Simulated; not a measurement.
**Al3InSb4: a closer look at a trial structure**

This session takes a relaxed cell of Al3InSb4 and sets out to get its elastic tensor, locate the band edges and the effective masses and compute the optical spectrum.

Method: DFT PBE, scalar-relativistic, plane waves, PAW.

1 further run of the same task is left out (it didn't finish). Runs told in other sessions of the task aren't counted.

## (1) The structure to begin with

It takes space group I-42m (No. 121, tetragonal). The conventional cell has a = 6.322 Å, b = 6.322 Å, c = 12.634 Å, α = 90.00°, β = 90.00°, γ = 90.00°. Al (site symmetry -42m) is surrounded by 4 Sb at 2.69 Å. Around Al (site symmetry -4) lie 4 Sb at 2.71 Å. In (site symmetry -42m) has 4 Sb at 2.85 Å in its first shell of neighbours. Around Sb (site symmetry m) lie 3 Al at 2.69 to 2.71 Å and 1 In at 2.85 Å.

Structure file:

```xyz
8
Lattice="-3.1611 3.1611 6.3168 3.1611 -3.1611 6.3168 3.1611 3.1611 -6.3168" Properties=species:S:1:pos:R:3 pbc="T T T"
Al    0.0000    0.0000    6.3168
Al    3.1611    0.0000    3.1584
Al    0.0000    3.1611    3.1584
In    0.0000    0.0000    0.0000
Sb    1.5112    1.5112    7.9516
Sb    1.6499    1.6499    1.6348
Sb    1.5112   -1.5112    4.6820
Sb   -1.5112    1.5112    4.6820
```

The cell was relaxed beforehand at this level, from a generated guess; it needn't be the stable form of this composition. At a tolerance of 0.02 Å it has space group I-42m (No. 121); it has 31.56 Å³/atom, an uncorrected energy of -0.16 eV/atom over the elements and, on its mesh, gap 0.79 eV.

## (2) Elastic constants, atoms relaxed

input.yaml reads:

```yaml
crystal:
  lattice:
    - [-3.1610997, 3.1610997, 6.3167974]
    - [3.1610997, -3.1610997, 6.3167974]
    - [3.1610997, 3.1610997, -6.3167974]
  atoms:
    - { symbol: Al, position: [0.5, 0.5, 0.0] }
    - { symbol: Al, position: [0.25, 0.75, 0.5] }
    - { symbol: Al, position: [0.75, 0.25, 0.5] }
    - { symbol: In, position: [0.0, 0.0, 0.0] }
    - { symbol: Sb, position: [0.868428, 0.868428, 0.478052] }
    - { symbol: Sb, position: [0.390376, 0.390376, 0.521948] }
    - { symbol: Sb, position: [0.131572, 0.609624, 0.0] }
    - { symbol: Sb, position: [0.609624, 0.131572, 0.0] }
basis:
  ecutwfc: 420
kpoints:
  mp_grid: { grid: [6, 6, 6] }
hamiltonian:
  xc: pbe
scf:
  occupations: { method: fixed }
output:
  forces: true
  stress: true
  eigenvalues: true
  polarization: {}
elastic:
  mode: relaxed_ion
  stencil: two_point
```

Command:

```
> dft run input.yaml --threads 4 --pin off --max-ram 8192MiB --backend cpu --events-out ev --progress --plain --runs-dir out
```

Output:

```text
Warning: RAYON_NUM_THREADS=4 ignored (pool sized by the plan → 4); use --threads N
Engine: dft, aarch64-unknown-linux-gnu
Pseudopotentials: kind: paw
Pseudopotential: Al, paw, valence charge 3, recommended cutoff 420 eV (normal), Al.paw
Pseudopotential: In, paw, valence charge 13, recommended cutoff 420 eV (normal), In.paw
Pseudopotential: Sb, paw, valence charge 15, recommended cutoff 420 eV (normal), Sb.paw
Functional definition: PBE
  parameter kappa = 0.804
  parameter beta = 0.06672455060314922
  exchange = pbe_x(kappa = kappa, mu = beta*pi^2/3)
  correlation = pbe_c(beta = beta)
Crystal: 8 atoms, lattice volume = 252.484 Å³
Basis set: ecut = 420 eV, 4941 PW (Γ), exchange–correlation on 108×108×108 points (8 copies of the dense FFT grid, shifted against one another)
Bands: 50, of which v1, the nominal top of the filled ones, is band 41 counted from 1 (40 counted from 0)
Symmetry: 8 space group operations
Space group: I-42m (ITA 121), of the structure as read, at distance tolerance 6.3e-5 Å
k-points: 30 of 216 (time reversal used)
Non-local potential: Al, projectors of the file, l = 0: 2, l = 1: 2, l = 2: 1
Non-local potential: In, projectors of the file, l = 0: 2, l = 1: 2, l = 2: 2, l = 3: 2
Non-local potential: Sb, projectors of the file, l = 0: 2, l = 1: 2, l = 2: 2, l = 3: 2
PAW form: soft (Blöchl's): semilocal exchange-correlation on the pseudo side does not see the compensation charge
PAW one-centre angular grid: Al, 110 points (default); XC on 64 Gauss nodes
PAW one-centre angular grid: In, 590 points (default); XC on 64 Gauss nodes
PAW one-centre angular grid: Sb, 590 points (default); XC on 64 Gauss nodes
Initial density: superposition of atomic densities (neutral atoms: chi_scale 0, normalization atom), corrected by the library's trained network
Initial wavefunctions: pseudopotential atomic-orbital guess
Functional: x = pbe(κ = 0.804, μ = 0.2195149727645171), c = pbe(β = 0.06672455060314922)
SCF iter   1: F=—  HF=-33149.576987 eV  |F-HF|=—  |Δ(HF+E_count)|=         —  Δρ=1.74e-3  dr2=1.64e-2  ethr=1.77e-3  ⟨swp⟩=5.1  Hψ=5034  notcnv=0  defer=168
preconditioner: auto → Resta (q_TF=auto, 2.262 Å⁻¹)  ε∞=3.5  [insulator: Δε(μ)=0.783 eV  Ē_g=9.628 eV  n_scr=44 (ndim 8)  ℏωp=15.1 eV  f_vac=0.038  ε∞_Penn≈3.5]
SCF iter   2: F=—  HF=-33149.570469 eV  |F-HF|=—  |Δ(HF+E_count)|=   6.52e-3  Δρ=1.02e-3  dr2=5.71e-3  ethr=2.00e-5  ⟨swp⟩=2.4  Hψ=2447  notcnv=0  defer=209
SCF iter   3: F=—  HF=-33149.570250 eV  |F-HF|=—  |Δ(HF+E_count)|=   2.18e-4  Δρ=5.07e-4  dr2=6.26e-4  ethr=6.96e-6  ⟨swp⟩=2.3  Hψ=2104  notcnv=0  defer=209
SCF iter   4: F=—  HF=-33149.570143 eV  |F-HF|=—  |Δ(HF+E_count)|=   1.07e-4  Δρ=1.78e-4  dr2=1.10e-4  ethr=7.63e-7  ⟨swp⟩=2.0  Hψ=2040  notcnv=0  defer=209
SCF iter   5: F=—  HF=-33149.570247 eV  |F-HF|=—  |Δ(HF+E_count)|=   1.05e-4  Δρ=8.75e-5  dr2=1.77e-5  ethr=1.35e-7  ⟨swp⟩=2.0  Hψ=2639  notcnv=0  defer=154
SCF iter   6: F=—  HF=-33149.570254 eV  |F-HF|=—  |Δ(HF+E_count)|=   6.46e-6  Δρ=1.84e-5  dr2=1.04e-6  ethr=2.16e-8  ⟨swp⟩=2.0  Hψ=2632  notcnv=0  defer=108
SCF iter   7: F=—  HF=-33149.570293 eV  |F-HF|=—  |Δ(HF+E_count)|=   3.95e-5  Δρ=4.56e-6  dr2=6.01e-8  ethr=1.27e-9  ⟨swp⟩=3.0  Hψ=2632  notcnv=0  defer=105
SCF iter   8: F=—  HF=-33149.570293 eV  |F-HF|=—  |Δ(HF+E_count)|=   1.69e-7  Δρ=9.17e-7  dr2=3.35e-9  ethr=7.33e-11  ⟨swp⟩=2.0  Hψ=2595  notcnv=0  defer=105
SCF iter   9: F=—  HF=-33149.570293 eV  |F-HF|=—  |Δ(HF+E_count)|=   6.90e-9  Δρ=4.55e-7  dr2=7.62e-10  ethr=4.09e-12  ⟨swp⟩=2.9  Hψ=2634  notcnv=0  defer=105
SCF iter  10: F=—  HF=-33149.570293 eV  |F-HF|=—  |Δ(HF+E_count)|=  2.33e-10  Δρ=9.12e-8  dr2=3.72e-11  ethr=9.29e-13 (applied; sched 1.00e-12)  ⟨swp⟩=2.0  Hψ=2632  notcnv=0  defer=105
SCF iter  11: F=—  HF=-33149.570293 eV  |F-HF|=—  |Δ(HF+E_count)|=  7.28e-11  Δρ=2.24e-8  dr2=1.56e-12  ethr=4.54e-14 (applied; sched 1.00e-12)  ⟨swp⟩=2.9  Hψ=2455  notcnv=0  defer=105
SCF iter  12: F=—  HF=-33149.570293 eV  |F-HF|=—  |Δ(HF+E_count)|=  2.18e-11  Δρ=8.32e-9  dr2=1.63e-13  ethr=1.91e-15 (applied; sched 1.00e-12)  ⟨swp⟩=2.0  Hψ=2632  notcnv=0  defer=105
SCF iter  13: F=-33149.570293 eV  HF=-33149.570293 eV  |F-HF|=7.28e-12  |Δ(HF+E_count)|=  1.46e-11  Δρ=2.03e-9  dr2=1.12e-14  ethr=1.00e-12  ⟨swp⟩=14.6  Hψ=7429  notcnv=0
SCF 1 converged in 13 iterations: F = -33149.570293 eV  dr2 = 1.12e-14
relax step   1: F+E_penalty+E_count = -33149.57029349 eV  Δ(F+E_penalty+E_count) = +0.000e0 eV  max|allowed force component| = 4.597e-4 eV/Å  Δτ_max = 0.0000 Å  (13 SCF iters, accepted)
[... from here on, the SCF cycles and remarks between the steps are left out, and one step in 2 is shown ...]
relax step   2: F+E_penalty+E_count = -33149.57029339 eV  Δ(F+E_penalty+E_count) = +1.031e-7 eV  max|allowed force component| = 8.015e-4 eV/Å  Δτ_max = 0.0002 Å  (10 SCF iters, rejected (line search))
relax step   1: F+E_penalty+E_count = -33149.57007168 eV  Δ(F+E_penalty+E_count) = +0.000e0 eV  max|allowed force component| = 1.319e-3 eV/Å  Δτ_max = 0.0000 Å  (11 SCF iters, accepted)
relax step   3: F+E_penalty+E_count = -33149.57007212 eV  Δ(F+E_penalty+E_count) = -4.408e-7 eV  max|allowed force component| = 9.337e-5 eV/Å  Δτ_max = 0.0001 Å  (7 SCF iters, accepted)
relax step   1: F+E_penalty+E_count = -33149.57006660 eV  Δ(F+E_penalty+E_count) = +0.000e0 eV  max|allowed force component| = 1.286e-3 eV/Å  Δτ_max = 0.0000 Å  (11 SCF iters, accepted)
relax step   3: F+E_penalty+E_count = -33149.57006702 eV  Δ(F+E_penalty+E_count) = -4.222e-7 eV  max|allowed force component| = 9.003e-5 eV/Å  Δτ_max = 0.0001 Å  (7 SCF iters, accepted)
relax step   1: F+E_penalty+E_count = -33149.57007298 eV  Δ(F+E_penalty+E_count) = +0.000e0 eV  max|allowed force component| = 1.402e-3 eV/Å  Δτ_max = 0.0000 Å  (11 SCF iters, accepted)
relax step   3: F+E_penalty+E_count = -33149.57007340 eV  Δ(F+E_penalty+E_count) = -4.228e-7 eV  max|allowed force component| = 5.593e-6 eV/Å  Δτ_max = 0.0002 Å  (7 SCF iters, accepted)
relax step   2: F+E_penalty+E_count = -33149.57006790 eV  Δ(F+E_penalty+E_count) = +7.764e-7 eV  max|allowed force component| = 2.334e-3 eV/Å  Δτ_max = 0.0004 Å  (8 SCF iters, rejected (line search))
relax step   1: F+E_penalty+E_count = -33149.57013809 eV  Δ(F+E_penalty+E_count) = +0.000e0 eV  max|allowed force component| = 1.400e-2 eV/Å  Δτ_max = 0.0000 Å  (11 SCF iters, accepted)
relax step   3: F+E_penalty+E_count = -33149.57018819 eV  Δ(F+E_penalty+E_count) = -5.011e-5 eV  max|allowed force component| = 7.134e-4 eV/Å  Δτ_max = 0.0012 Å  (9 SCF iters, accepted)
relax step   5: F+E_penalty+E_count = -33149.57018830 eV  Δ(F+E_penalty+E_count) = -3.609e-9 eV  max|allowed force component| = 1.396e-5 eV/Å  Δτ_max = 0.0000 Å  (6 SCF iters, accepted)
relax step   2: F+E_penalty+E_count = -33149.57012642 eV  Δ(F+E_penalty+E_count) = +1.166e-5 eV  max|allowed force component| = 1.654e-2 eV/Å  Δτ_max = 0.0025 Å  (9 SCF iters, rejected (line search))
relax step   4: F+E_penalty+E_count = -33149.57018829 eV  Δ(F+E_penalty+E_count) = -9.953e-8 eV  max|allowed force component| = 8.735e-5 eV/Å  Δτ_max = 0.0001 Å  (7 SCF iters, accepted)
relax step   1: F+E_penalty+E_count = -33149.57013978 eV  Δ(F+E_penalty+E_count) = +0.000e0 eV  max|allowed force component| = 1.401e-2 eV/Å  Δτ_max = 0.0000 Å  (11 SCF iters, accepted)
relax step   3: F+E_penalty+E_count = -33149.57018945 eV  Δ(F+E_penalty+E_count) = -4.967e-5 eV  max|allowed force component| = 9.143e-4 eV/Å  Δτ_max = 0.0012 Å  (8 SCF iters, accepted)
relax step   5: F+E_penalty+E_count = -33149.57018959 eV  Δ(F+E_penalty+E_count) = -8.949e-9 eV  max|allowed force component| = 8.159e-5 eV/Å  Δτ_max = 0.0000 Å  (6 SCF iters, accepted)
relax step   1: F+E_penalty+E_count = -33149.57013978 eV  Δ(F+E_penalty+E_count) = +0.000e0 eV  max|allowed force component| = 1.401e-2 eV/Å  Δτ_max = 0.0000 Å  (11 SCF iters, accepted)
relax step   3: F+E_penalty+E_count = -33149.57018945 eV  Δ(F+E_penalty+E_count) = -4.967e-5 eV  max|allowed force component| = 9.143e-4 eV/Å  Δτ_max = 0.0012 Å  (8 SCF iters, accepted)
relax step   5: F+E_penalty+E_count = -33149.57018959 eV  Δ(F+E_penalty+E_count) = -8.957e-9 eV  max|allowed force component| = 8.159e-5 eV/Å  Δτ_max = 0.0000 Å  (6 SCF iters, accepted)
relax step   6: F+E_penalty+E_count = -33149.57018959 eV  Δ(F+E_penalty+E_count) = -4.802e-10 eV  max|allowed force component| = 4.954e-6 eV/Å  Δτ_max = 0.0000 Å  (5 SCF iters, accepted)
[... 10 lines left out ...]
SCF 48 converged in 9 iterations: F = -33149.570190 eV  dr2 = 1.40e-14
NSCF: frozen V_eff on 49 k-points
NSCF: frozen V_eff on 30 k-points
NSCF: frozen V_eff on 17 k-points
NSCF: frozen V_eff on 4 k-points
NSCF: frozen V_eff on 33 k-points
NSCF: frozen V_eff on 25 k-points
NSCF: frozen V_eff on 17 k-points
NSCF: frozen V_eff on 4 k-points
SCF converged after 10 iterations
Free energy (F): -33149.570294 eV
Harris-Foulkes:  -33149.570294 eV  (|F-HF|=2.18e-11)
Internal energy: -33149.570294 eV  (E = F + TS)
E sigma→0 (E₀):  -33149.570294 eV
Fermi energy:    6.041957 eV
--- Per-component energies (eV) ---
  E_band       = -914.066185
  E_kinetic    = 1135.777532
  E_local      = -9325.258697  (includes V_loc(G=0)·N_el)
  E_nonlocal   = 1851.772574
  E_hartree    = 4147.146277
  E_xc         = -884.237731
  E_vxc        = -566.072950  (∫ρ·V_xc dr)
  E_paw        = -23865.070481  (= ΣΔE_a)
  E_vpaw       = -2304.577209  (= ΣTr[D̂ρ^β])
  E_aug_tail   = 0.000013  (compensation charges beyond the density's cutoff)
  E_ewald      = -6209.699781
  E_smearing   = -0.000000  (= −TS)
  E_closure    = 0.000000  (closes the sum)
  Σ components = -33149.570294   (vs F -33149.570294, Δ=0.00e0)
--- Forces (eV/Å), atoms counted from 1 ---
  atom   1  Al     0.00000000    -0.00000000     0.00000000
  atom   2  Al     0.00000000    -0.00000000     0.00000000
  atom   3  Al     0.00000000    -0.00000000     0.00000000
  atom   4  In     0.00000000    -0.00000000    -0.00000000
  atom   5  Sb    -0.00000208    -0.00000208    -0.00000129
  atom   6  Sb     0.00000208     0.00000208    -0.00000129
  atom   7  Sb    -0.00000208     0.00000208     0.00000129
  atom   8  Sb     0.00000208    -0.00000208     0.00000129
  max |Σ_I F_I| component: 5.89e-17 eV/Å
--- Stress (GPa, compression-positive) ---
       -0.000285       0.000000      -0.000000
        0.000000      -0.000285       0.000000
       -0.000000       0.000000      -0.000667
  P = ⅓ Tr σ = -0.0004 GPa (-0.004 kbar)
--- Band table (eV; the first three rows and the last of 30) ---
[... 4 lines left out ...]
--- Elastic constants: 4 strain directions × 2 members + reference (group order 8) ---
  dense FFT box of the reference and of every strained cell: 54×54×54
  strains applied: 11, 33, 23, 12; error gains: componentwise 1.00 (the most a stress slope's error grows in a printed constant), spectral 1.41 (1 for all six strains in a standard setting)
  reference relaxed by the batch: 3 steps; max|allowed force component| 4.60e-4 eV/Å at the deck's positions, 2.08e-6 at the last accepted step, 2.08e-6 by the solve of record
  largest displacement 5.6e-5 Å; the constants are those of the deck's cell at these positions:
  atoms:
    - { symbol: Al, position: [0.5, 0.5, 1.3397757547076254e-22] }
    - { symbol: Al, position: [0.24999999999999997, 0.75, 0.49999999999999994] }
    - { symbol: Al, position: [0.75, 0.24999999999999997, 0.49999999999999994] }
    - { symbol: In, position: [-6.710336270371942e-23, -6.710336270388696e-23, 1.339775754706521e-22] }
    - { symbol: Sb, position: [0.86842938749417, 0.86842938749417, 0.47804671464474946] }
    - { symbol: Sb, position: [0.3903826728494206, 0.3903826728494206, 0.5219532853552504] }
    - { symbol: Sb, position: [0.13157061250583005, 0.6096173271505796, 0.0] }
    - { symbol: Sb, position: [0.6096173271505796, 0.13157061250583005, 0.0] }
  C = ∂σ_k/∂η_j (tension-positive GPa; Voigt order 11 22 33 23 13 12):
        70.631     33.728     33.711     -0.000      0.000      0.000
        33.728     70.631     33.711     -0.000      0.000     -0.000
        33.707     33.707     70.304     -0.000      0.000      0.000
         0.000     -0.000      0.000     33.497      0.000     -0.000
        -0.000     -0.000     -0.000      0.000     33.497     -0.000
         0.000     -0.000      0.000      0.000      0.000     33.594
  reference stress σ⁰ (GPa):      0.000      0.000      0.001     -0.000      0.000     -0.000
  C* (energy form; C + prestress term) asymmetry max|C*_kj − C*_jk| = 2.938e-3 GPa — a small one proves nothing (zero by symmetry where the batch's group is 432, −43m or m−3m); a large one is finite-difference/SCF noise where every solve meets its electron count
  moduli (Voigt/Reuss/Hill, GPa): K = 45.98/45.98/45.98   G = 27.48/25.23/26.36   E = 66.39   ν = 0.259
  mechanically stable: yes (min eigenvalue of sym C = 33.50 GPa)
  e, the proper piezoelectric tensor (elastic.mode: relaxed_ion; C/m²; rows x y z; Voigt order 11 22 33 23 13 12):
       0.00000   -0.00000   -0.00000   -0.14631    0.00000    0.00000
      -0.00000   -0.00000   -0.00000    0.00000   -0.14631   -0.00000
       0.00000   -0.00000   -0.00000   -0.00000   -0.00000   -0.15836
  ±, each entry's uncertainty from the finite density of the strings (C/m²), an estimate: the size of the correction for it that the entry includes:
       0.00000    0.00000    0.00000    0.00683    0.00000    0.00000
       0.00000    0.00000    0.00000    0.00000    0.00683    0.00000
       0.00000    0.00000    0.00000    0.00000    0.00000    0.00451
  the group's symmetry takes up to 1.3e-8 C/m² out of the measured responses: error of the strings' finite density and of the mesh across them, as far as it breaks the symmetry (raise kpoints.mp_grid and any string_points); the largest step of a string from the reference is 0.014 rad
  the stresses are not corrected for the forces that the relaxations left standing (`elastic.f_tol`)
  strain η (Voigt 11):  stress-route row diagonal C_11 = 70.63 GPa, energy-path curvature d²(F+E_count+ΔE)/dδ²/Ω₀ = 70.63 GPa
         δ    σ_11 (GPa)             F (eV)   n_scf  n_hpsi   n_pw
    -2.000e-3      -0.1413      -33149.5700721       8   30657   4954   relax 4 steps, max|allowed force component| 3.49e-6 eV/Å
     2.000e-3       0.1412      -33149.5700670       9   32043   4970   relax 4 steps, max|allowed force component| 2.58e-5 eV/Å
  strain η (Voigt 33):  stress-route row diagonal C_33 = 70.30 GPa, energy-path curvature d²(F+E_count+ΔE)/dδ²/Ω₀ = 70.29 GPa
         δ    σ_33 (GPa)             F (eV)   n_scf  n_hpsi   n_pw
    -2.000e-3      -0.1402      -33149.5700734       8   19646   4954   relax 3 steps, max|allowed force component| 5.59e-6 eV/Å
     2.000e-3       0.1410      -33149.5700691       8   19647   4970   relax 3 steps, max|allowed force component| 4.77e-6 eV/Å
  strain η (Voigt 23):  stress-route row diagonal C_44 = 33.50 GPa, energy-path curvature d²(F+E_count+ΔE)/dδ²/Ω₀ = 33.49 GPa
         δ    σ_23 (GPa)             F (eV)   n_scf  n_hpsi   n_pw
    -2.000e-3      -0.0670      -33149.5701883       9   47399   4960   relax 5 steps, max|allowed force component| 1.40e-5 eV/Å
     2.000e-3       0.0670      -33149.5701883       9   47484   4960   relax 5 steps, max|allowed force component| 1.40e-5 eV/Å
  strain η (Voigt 12):  stress-route row diagonal C_66 = 33.59 GPa, energy-path curvature d²(F+E_count+ΔE)/dδ²/Ω₀ = 33.59 GPa
         δ    σ_12 (GPa)             F (eV)   n_scf  n_hpsi   n_pw
    -2.000e-3      -0.0672      -33149.5701896       9   32286   4956   relax 6 steps, max|allowed force component| 4.95e-6 eV/Å
     2.000e-3       0.0672      -33149.5701896       9   32190   4956   relax 6 steps, max|allowed force component| 4.95e-6 eV/Å
--- Formal polarisation (Berry phase): one branch of a lattice of values; only differences between neighbouring runs are physical ---
  axis  mesh            electronic          ionic      p = total  spread (rad)  least overlap  resolved gap  δp at fixed H ≤   (phases in cycles; p mod 1; gap in eV; gap and δp judge the states as solved, not the mesh's step, its correction or the SCF's stop)
  b1    6×6×6           0.00000000    34.50000000    34.50000000      0.035260         0.7304        0.7909           1.2e-5
  b2    6×6×6           0.00000000    34.50000000    34.50000000      0.035260         0.7304        0.7909           1.2e-5
  b3    6×6×6           0.00000000    18.00000000    18.00000000      0.000000         0.6210        0.7909           1.7e-5
  quantum along a1:   0.03065018 e/Å² =    49.107007 µC/cm²
  quantum along a2:   0.03065018 e/Å² =    49.107007 µC/cm²
  quantum along a3:   0.03065018 e/Å² =    49.107007 µC/cm²
  P = (  0.22536028,   0.22536028,   1.27595042) e/Å² = (  361.066974,   361.066974,  2044.297942) µC/cm²  (mod the quanta)
```

Run time: 16 min. Hardware: 4 threads of Arm Neoverse V2, shared host; peak memory 1.4 GiB.

Derived from the tensor and the density, 4.491 g/cm³, with v_l = √((B+4G/3)/ρ), v_t = √(G/ρ), v_m = [(2/v_t³+1/v_l³)/3]^(−1/3) and Θ = (ħ/k_B)·v_m·(6π²n/V)^(1/3):

| quantity | value |
| --- | --- |
| bulk modulus B | 46.0 GPa |
| shear modulus G | 26.4 GPa |
| B/G | 1.74 |
| universal anisotropy index | 0.45 |
| sound speeds v_l, v_t | 4250, 2423 m/s |
| Debye temperature Θ | 254 K |

Young's modulus by Cartesian direction:

```tsv
direction	E (GPa)
(1, 0, 0)	49
(0, 1, 0)	49
(0, 0, 1)	49
(1, 1, 0)	70
(1, 0, 1)	69
(0, 1, 1)	69
(1, 1, 1)	81
```

Proper relaxed-ion piezoelectric tensor e (C/m²; columns xx yy zz yz xz xy; signs follow the cell's orientation):

```
x    0.000  0.000  0.000 -0.146  0.000  0.000
y    0.000  0.000  0.000  0.000 -0.146  0.000
z    0.000  0.000  0.000  0.000  0.000 -0.158
```

Strain coefficients d = e·C⁻¹ (pC/N):

```
x    0.00  0.00  0.00 -4.37  0.00  0.00
y    0.00  0.00  0.00  0.00 -4.37  0.00
z    0.00  0.00  0.00  0.00  0.00 -4.72
```

## (3) Band edges anywhere in the zone

Edit input.yaml of step 2 so:

```diff
@@ -18,2 +18,3 @@
   mp_grid: { grid: [6, 6, 6] }
+  band_path: { path: [VBM, CBM], npoints: 2 }
 hamiltonian:
@@ -21,10 +22,12 @@
 scf:
-  occupations: { method: fixed }
+  occupations: { method: gaussian, width: 0.02 }
 output:
-  forces: true
-  stress: true
+  forces: false
+  stress: false
   eigenvalues: true
-  polarization: {}
-elastic:
-  mode: relaxed_ion
-  stencil: two_point
+checkpoint:
+  read: start.run
+  write: ck
+  compress: false
+  write_wavefunctions: false
+  write_every: 100000
```

Command:

```
> dft run input.yaml --threads 4 --pin off --max-ram 8192MiB --backend cpu --events-out ev --progress --plain --runs-dir out
```

Output, cut to the lines that bear on the results:

```text
[...]
SCF converged after 3 iterations
Free energy (F): -33149.570347 eV
[...]
E sigma→0 (E₀):  -33149.570347 eV
Fermi energy:    6.437597 eV
[...]
--- Band table (eV; the first three rows and the last of 30) ---
[...]
```

It took 29 s on 4 threads of Arm Neoverse V2, shared host; peak memory 0.73 GiB.

start.run is the saved state of the run that this one goes on from.

[end of part 1 of 2]
